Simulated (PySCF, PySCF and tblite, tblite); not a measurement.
# C₈H₁₃O−: conformers and averaged spectra, part 3 of 3

PySCF and tblite. Atoms count from 0.

## 8. Shieldings, conformer 4: B3LYP/pcSseg-1 in dichloromethane

Job settings and geometry (Å):

```
{"job": {"xc": "B3LYP", "basis": "pcSseg-1", "solvent": "dichloromethane", "kind": "nmr", "pop": false}, "charge": -1, "multiplicity": 1}
C      1.725529     1.096630     0.891239
C      2.088274     0.057617    -0.158595
C      0.883472    -0.785162    -0.587730
C     -0.193549     0.022141    -1.229870
C     -1.290601     0.127571    -0.494659
C     -2.547403     0.860151    -0.858946
C     -1.170336    -0.594928     0.804317
C      0.147218    -1.496210     0.665258
O      0.840834    -1.671493     1.742918
H      2.597887     1.688559     1.176995
H      1.356160     0.549268     1.755197
H      0.949546     1.767491     0.524511
H      2.821424    -0.623482     0.278484
H      2.540068     0.538165    -1.039787
H      1.257902    -1.550473    -1.284533
H     -0.059640     0.471099    -2.210389
H     -2.762651     1.636523    -0.121811
H     -2.460663     1.326244    -1.841222
H     -3.396824     0.174093    -0.871871
H     -2.054121    -1.202126     1.025653
H     -1.033147     0.102544     1.635705
H     -0.249789    -2.474838     0.198287
```

What it wrote:

```text
coarse grid: 17840 points
cycle   1  E = -387.5884349709  dE =  1.024e+00  |g| = 1.076e+00  |ddm| = 4.218e+00
cycle   2  E = -386.2730210237  dE =  1.315e+00  |g| = 2.465e+00  |ddm| = 9.701e+00
cycle   3  E = -387.7974013443  dE = -1.524e+00  |g| = 4.130e-01  |ddm| = 9.193e+00
cycle   4  E = -387.8315517403  dE = -3.415e-02  |g| = 1.723e-01  |ddm| = 7.804e-01
cycle   5  E = -387.8386371970  dE = -7.085e-03  |g| = 3.456e-02  |ddm| = 1.998e-01
cycle   6  E = -387.8388541774  dE = -2.170e-04  |g| = 1.628e-02  |ddm| = 5.462e-02
cycle   7  E = -387.8389125727  dE = -5.840e-05  |g| = 3.700e-03  |ddm| = 1.743e-02
cycle   8  E = -387.8389155100  dE = -2.937e-06  |g| = 1.534e-03  |ddm| = 5.034e-03
final grid: 170712 points
cycle   9  E = -387.9249873495  dE = -6.248e-05  |g| = 7.271e-03  |ddm| = 4.703e-02
cycle  10  E = -387.9249763322  dE =  1.102e-05  |g| = 9.989e-03  |ddm| = 1.688e-02
cycle  11  E = -387.9249999379  dE = -2.361e-05  |g| = 1.606e-03  |ddm| = 1.226e-02
cycle  12  E = -387.9250004544  dE = -5.165e-07  |g| = 2.406e-04  |ddm| = 2.220e-03
cycle  13  E = -387.9250004664  dE = -1.203e-08  |g| = 7.391e-05  |ddm| = 4.105e-04
cycle  14  E = -387.9250004675  dE = -1.059e-09  |g| = 2.602e-05  |ddm| = 1.121e-04
cycle  15  E = -387.9250004676  dE = -1.601e-10  |g| = 4.212e-06  |ddm| = 3.477e-05
converged SCF energy = -387.9250004676

GIAO shielding tensors (ppm)
atom      isotropic    diamagn.    paramagn.     s11        s22        s33       span
  0 C      168.031     248.402     -80.371    155.558    169.089    179.446     23.888
  1 C      150.683     245.804     -95.121    138.989    153.159    159.902     20.913
  2 C      122.292     249.939    -127.648    113.894    116.201    136.780     22.885
  3 C       46.911     254.454    -207.542    -50.902     70.895    120.741    171.643
  4 C       32.740     261.212    -228.472    -84.360     41.146    141.432    225.791
  5 C      159.299     244.924     -85.624    145.312    148.775    183.810     38.498
  6 C      118.385     249.887    -131.502     85.305    117.924    151.926     66.621
  7 C       81.900     234.327    -152.427     43.154     67.730    134.815     91.661
  8 O      226.862     401.194    -174.332    118.326    263.132    299.128    180.802
  9 H       31.370      29.118       2.252     26.925     28.566     38.619     11.694
 10 H       28.952      31.498      -2.546     23.271     29.420     34.164     10.892
 11 H       31.132      32.715      -1.583     26.677     31.981     34.738      8.061
 12 H       29.868      31.290      -1.422     27.069     27.659     34.875      7.806
 13 H       30.668      30.979      -0.310     25.734     29.361     36.910     11.176
 14 H       29.788      33.420      -3.632     25.822     28.858     34.683      8.861
 15 H       26.233      34.841      -8.608     24.495     26.427     27.777      3.282
 16 H       30.015      28.867       1.148     26.306     28.383     35.356      9.050
 17 H       29.921      29.366       0.554     26.143     28.781     34.838      8.695
 18 H       30.101      27.810       2.291     26.301     28.133     35.869      9.568
 19 H       29.494      32.038      -2.545     27.368     28.667     32.446      5.078
 20 H       30.706      33.099      -2.393     28.477     30.660     32.979      4.502
 21 H       24.902      29.299      -4.397     21.612     24.334     28.761      7.148
```

Wall time 37 s (1 thread of AMD EPYC 7B13, shared host); peak memory 1.2 GiB.

This run: HOMO -3.71 eV, LUMO 1.28 eV.

## 9. Shieldings, conformer 5: B3LYP/pcSseg-1 in dichloromethane

Job settings and geometry (Å):

```
{"job": {"xc": "B3LYP", "basis": "pcSseg-1", "solvent": "dichloromethane", "kind": "nmr", "pop": false}, "charge": -1, "multiplicity": 1}
C      2.788674    -1.052082     0.404586
C      1.836721    -0.540959    -0.672513
C      0.741480     0.375366    -0.144239
C     -0.272363    -0.294306     0.720244
C     -1.504751     0.152210     0.503584
C     -2.764380    -0.317279     1.165586
C     -1.527768     1.204565    -0.552729
C     -0.158668     0.972878    -1.350651
O     -0.249143     0.242947    -2.409737
H      3.273362    -0.217936     0.913260
H      3.564736    -1.684466    -0.029783
H      2.253942    -1.637376     1.150396
H      1.352702    -1.372444    -1.186161
H      2.402582     0.012472    -1.426114
H      1.197000     1.222711     0.392306
H     -0.016022    -1.083379     1.417969
H     -2.552954    -1.088021     1.907440
H     -3.274303     0.513145     1.661273
H     -3.448054    -0.728149     0.420779
H     -1.540940     2.209917    -0.114207
H     -2.383334     1.103481    -1.224849
H      0.271069     2.026088    -1.547289
```

What it wrote:

```text
coarse grid: 17840 points
cycle   1  E = -387.5888162852  dE =  1.021e+00  |g| = 1.077e+00  |ddm| = 4.215e+00
cycle   2  E = -386.4228219429  dE =  1.166e+00  |g| = 2.379e+00  |ddm| = 8.514e+00
cycle   3  E = -387.8015870925  dE = -1.379e+00  |g| = 4.018e-01  |ddm| = 7.945e+00
cycle   4  E = -387.8342361205  dE = -3.265e-02  |g| = 1.527e-01  |ddm| = 6.628e-01
cycle   5  E = -387.8400471792  dE = -5.811e-03  |g| = 2.614e-02  |ddm| = 1.807e-01
cycle   6  E = -387.8401622249  dE = -1.150e-04  |g| = 1.381e-02  |ddm| = 3.922e-02
cycle   7  E = -387.8402055482  dE = -4.332e-05  |g| = 3.483e-03  |ddm| = 1.484e-02
cycle   8  E = -387.8402081814  dE = -2.633e-06  |g| = 1.309e-03  |ddm| = 4.328e-03
final grid: 170712 points
cycle   9  E = -387.9259988244  dE = -5.249e-05  |g| = 7.457e-03  |ddm| = 4.278e-02
cycle  10  E = -387.9259877048  dE =  1.112e-05  |g| = 1.025e-02  |ddm| = 1.690e-02
cycle  11  E = -387.9260117740  dE = -2.407e-05  |g| = 1.700e-03  |ddm| = 1.229e-02
cycle  12  E = -387.9260123450  dE = -5.710e-07  |g| = 1.429e-04  |ddm| = 2.200e-03
cycle  13  E = -387.9260123494  dE = -4.437e-09  |g| = 5.169e-05  |ddm| = 2.220e-04
cycle  14  E = -387.9260123500  dE = -5.455e-10  |g| = 1.880e-05  |ddm| = 6.266e-05
converged SCF energy = -387.9260123500

GIAO shielding tensors (ppm)
atom      isotropic    diamagn.    paramagn.     s11        s22        s33       span
  0 C      165.389     245.970     -80.581    152.754    161.452    181.961     29.207
  1 C      153.778     245.037     -91.259    149.991    152.276    159.067      9.076
  2 C      115.833     250.712    -134.879     96.193    115.354    135.952     39.759
  3 C       48.823     255.912    -207.089    -52.049     72.256    126.262    178.312
  4 C       32.874     262.288    -229.414    -78.340     38.575    138.387    216.727
  5 C      159.026     245.289     -86.263    144.303    149.387    183.387     39.084
  6 C      117.937     252.024    -134.087     82.912    118.641    152.259     69.347
  7 C       81.545     233.284    -151.738     60.552     66.681    117.403     56.851
  8 O      225.616     404.451    -178.835    132.084    247.202    297.562    165.478
  9 H       30.840      30.023       0.817     26.959     28.891     36.670      9.711
 10 H       30.534      27.616       2.918     26.062     27.958     37.582     11.520
 11 H       30.609      31.464      -0.855     25.793     30.191     35.843     10.050
 12 H       30.561      32.829      -2.268     25.771     31.271     34.641      8.870
 13 H       30.466      31.577      -1.112     24.902     30.480     36.016     11.113
 14 H       30.154      34.674      -4.520     27.360     29.891     33.210      5.850
 15 H       26.083      36.052      -9.969     23.068     25.374     29.806      6.739
 16 H       29.694      30.036      -0.343     25.337     28.969     34.774      9.437
 17 H       29.903      27.915       1.988     26.039     27.918     35.753      9.714
 18 H       29.909      28.751       1.158     26.331     28.232     35.164      8.832
 19 H       29.111      32.302      -3.191     26.938     27.512     32.883      5.945
 20 H       30.599      32.474      -1.875     27.822     29.846     34.129      6.307
 21 H       25.287      29.528      -4.241     21.186     23.989     30.686      9.500
```

Wall time 35 s (1 thread of AMD EPYC 7B13, shared host); peak memory 1.2 GiB.

Key values: HOMO -3.77 eV, LUMO 1.30 eV.

## 10. Averages: properties at B3LYP/pcSseg-1 in dichloromethane

Job settings and geometry (Å):

```
{"job": {"study": "conf", "smiles": "CC[C@@H]1C=C(C)C[C@@H]1[O-]", "search": {"seed": 9541, "n_embed": 90, "ff_keep": 18, "window": 3.0, "nmax": 9, "temps": [250, 273.15, 298.15, 323.15, 373.15], "t_ref": 298.15, "order": 0.001}, "level": {"nmr": {"xc": "B3LYP", "basis": "pcSseg-1", "solvent": "dichloromethane"}}, "kind": "conf"}, "charge": -1, "multiplicity": 1}
C      2.710064     1.000713     0.565453
C      1.501589     0.131277     0.890950
C      0.827378    -0.467340    -0.341540
C     -0.163039     0.440858    -0.981505
C     -1.406268     0.202629    -0.575950
C     -2.649932     0.910099    -1.022812
C     -1.459377    -0.930054     0.392841
C     -0.084885    -1.710350     0.142410
O      0.377439    -2.432529     1.106629
H      3.167429     1.392171     1.475936
H      2.418766     1.845956    -0.059102
H      3.461672     0.424156     0.027414
H      0.769182     0.719522     1.449731
H      1.788270    -0.723215     1.514445
H      1.604440    -0.803417    -1.039867
H      0.118962     1.195035    -1.709641
H     -3.144540     1.390232    -0.174990
H     -2.420626     1.672848    -1.767984
H     -3.356176     0.199061    -1.456373
H     -2.336218    -1.569790     0.254604
H     -1.455724    -0.580510     1.429367
H     -0.278817    -2.287968    -0.836025
```

What it wrote:

```text
conformer  sym    E(xTB)   E(DFT)   G(298.15 K)  weight  dipole/D
    1     C1      0.000    0.000    0.000   0.6062    8.813
    2     C1      0.227    1.588    1.952   0.0225    7.997
    3     C1      1.969    1.063    0.644   0.2044    6.973
    4     C1      1.573    0.969    1.090   0.0964    8.520
    5     C1      2.529    1.696    1.275   0.0704    8.014

mean shielding (ppm) by class
class atoms           250 K   273.15 K   298.15 K   323.15 K   373.15 K
  0 C  0            164.928    164.999    165.068    165.132    165.242
  1 C  1             154.08    154.105    154.123    154.135    154.144
  2 C  2             117.51    117.579    117.646    117.704    117.802
  3 C  3              44.74      44.79     44.843     44.894     44.985
  4 C  4             34.171     34.142     34.114      34.09      34.05
  5 C  5            158.682    158.709    158.734    158.755    158.789
  6 C  6            123.153     122.94    122.742    122.571    122.297
  7 C  7             80.201      80.39     80.559     80.697     80.904
  8 O  8            225.849    225.853    225.857     225.86    225.865
  9 H  9,10,11       30.795     30.788     30.779     30.772     30.758
 10 H  12            31.225     31.194     31.163     31.136      31.09
 11 H  13            29.387     29.414     29.442     29.467     29.512
 12 H  14            30.494     30.474     30.455     30.438     30.411
 13 H  15             25.96     25.979     25.997     26.012     26.035
 14 H  16,17,18      29.999     29.996     29.992     29.989     29.985
 15 H  19            29.771     29.746     29.723     29.703      29.67
 16 H  20            30.699     30.692     30.686      30.68      30.67
 17 H  21            25.533     25.517     25.502     25.489     25.468
```

Hardware: 1 thread of AMD EPYC 7B13, shared host.

The search (ETKDG and KDG, MMFF94s, GFN2-xTB) embedded 90 structures, kept 5 distinct ones after the force field and 5 after xTB; 5 were carried on (window 3.0 kcal/mol at the search's own energies). Energies: B3LYP/pcSseg-1 in dichloromethane with D3(BJ).

Conformer by conformer (298 K):

```tsv
no.	group	mirror pair	ΔE xTB	ΔE DFT	ΔG	weight (%)	C0–C1–C2–C7 (°)	A, B, C (GHz)
1	C1	no	0.00	0.00	0.00	60.6	162	2.21, 1.29, 0.91
2	C1	no	0.23	1.59	1.95	2.2	68	2.96, 1.16, 0.93
3	C1	no	1.97	1.06	0.64	20.4	84	3.08, 1.08, 0.90
4	C1	no	1.57	0.97	1.09	9.6	-55	2.40, 1.34, 1.10
5	C1	no	2.53	1.70	1.27	7.0	176	2.39, 1.21, 0.90
```

Energies in kcal/mol. ΔG holds xTB vibrations and rotation, symmetry numbers and mirror pairs.

Weights (%) by temperature:

```tsv
no.	250 K	273 K	298 K	323 K	373 K
1	67.3	63.9	60.6	57.8	53.1
3	18.2	19.4	20.4	21.2	22.3
4	8.1	8.9	9.6	10.3	11.2
5	4.9	6.0	7.0	8.1	10.0
2	1.5	1.9	2.2	2.6	3.4
```

Other ways of weighting, at the same temperature:

```tsv
scheme	1	3	4	5	2
DFT free energy	61	20	10	7	2
DFT energy, symmetry counted	67	11	13	4	5
DFT energy alone	67	11	13	4	5
xTB energy, symmetry counted	56	2	4	1	38
xTB free energy	65	5	4	2	24
lowest conformer only	100	0	0	0	0
equal weights	20	20	20	20	20
conformers found from three starts alone	0	68	32	0	0
```

Shifts against references run at the same level (13C TMS 182.7, 1H TMS 31.81 ppm of shielding), by class of atoms, at 298 K:

```tsv
atoms	environment	no. 1	no. 3	no. 4	average
C4	fully substituted alkene carbon	148.3	148.6	150.0	148.6
C3	alkene CH	138.2	139.3	135.8	137.9
C7	sp3 CH bonded to O	104.9	94.5	100.8	102.1
C2	allylic sp3 CH	65.8	65.1	60.4	65.0
C6	allylic sp3 CH2	57.4	64.3	64.3	60.0
C1	sp3 CH2	29.2	24.8	32.0	28.6
C5	allylic methyl carbon	24.3	23.3	23.4	24.0
C0	methyl carbon	18.3	17.8	14.7	17.6
H21	hydrogen on an sp3 CH bonded to O	6.13	6.48	6.91	6.31
H15	hydrogen on an alkene CH	6.06	5.24	5.58	5.81
H13	hydrogen on an sp3 CH2	2.60	2.68	1.14	2.37
H19	hydrogen on an allylic sp3 CH2	1.79	2.69	2.32	2.09
H16, H17, H18	hydrogen on an allylic methyl carbon	1.78	1.90	1.80	1.82
H14	hydrogen on an allylic sp3 CH	1.12	1.61	2.02	1.36
H20	hydrogen on an allylic sp3 CH2	1.05	1.28	1.11	1.12
H9, H10, H11	hydrogen on a methyl carbon	0.97	0.93	1.33	1.03
H12	hydrogen on an sp3 CH2	0.32	0.74	1.94	0.65
O8	oxygen bonded to C	225.8 (σ)	225.5 (σ)	226.9 (σ)	225.9 (σ)
```

Effective distances for nuclear Overhauser effects, ⟨r⁻⁶⟩^(−1/6) over all pairs of two classes (Å): H12···H13 1.77; H19···H20 1.77; H14···H21 2.37; H19···H21 2.39; H9···H12 2.61; H13···H14 2.61; H9···H13 2.62; H14···H15 2.63.

## 11. What came out

What follows sums up all 3 parts.

| quantity | value |
| --- | --- |
| conformers | 5; the first in weight is no. 1 (C1), 61 % at 298 K |
| averaged 13C shifts (B3LYP/pcSseg-1 in dichloromethane) | 148.6, 137.9, 102.1, 65.0, 60.0, 28.6, 24.0, 17.6 ppm |
| averaged 1H shifts (B3LYP/pcSseg-1 in dichloromethane) | 6.31, 5.81, 2.37, 2.09, 1.82, 1.36, 1.12, 1.03, 0.65 ppm |

In words: Conformer 1 leads with 61 % at 298 K, and its share goes from 67 % at 250 K to 53 % at 373 K. Among conformers over 5 %, H12 differs by 1.63 ppm, while the average moves by 0.14 ppm from 250 to 373 K.
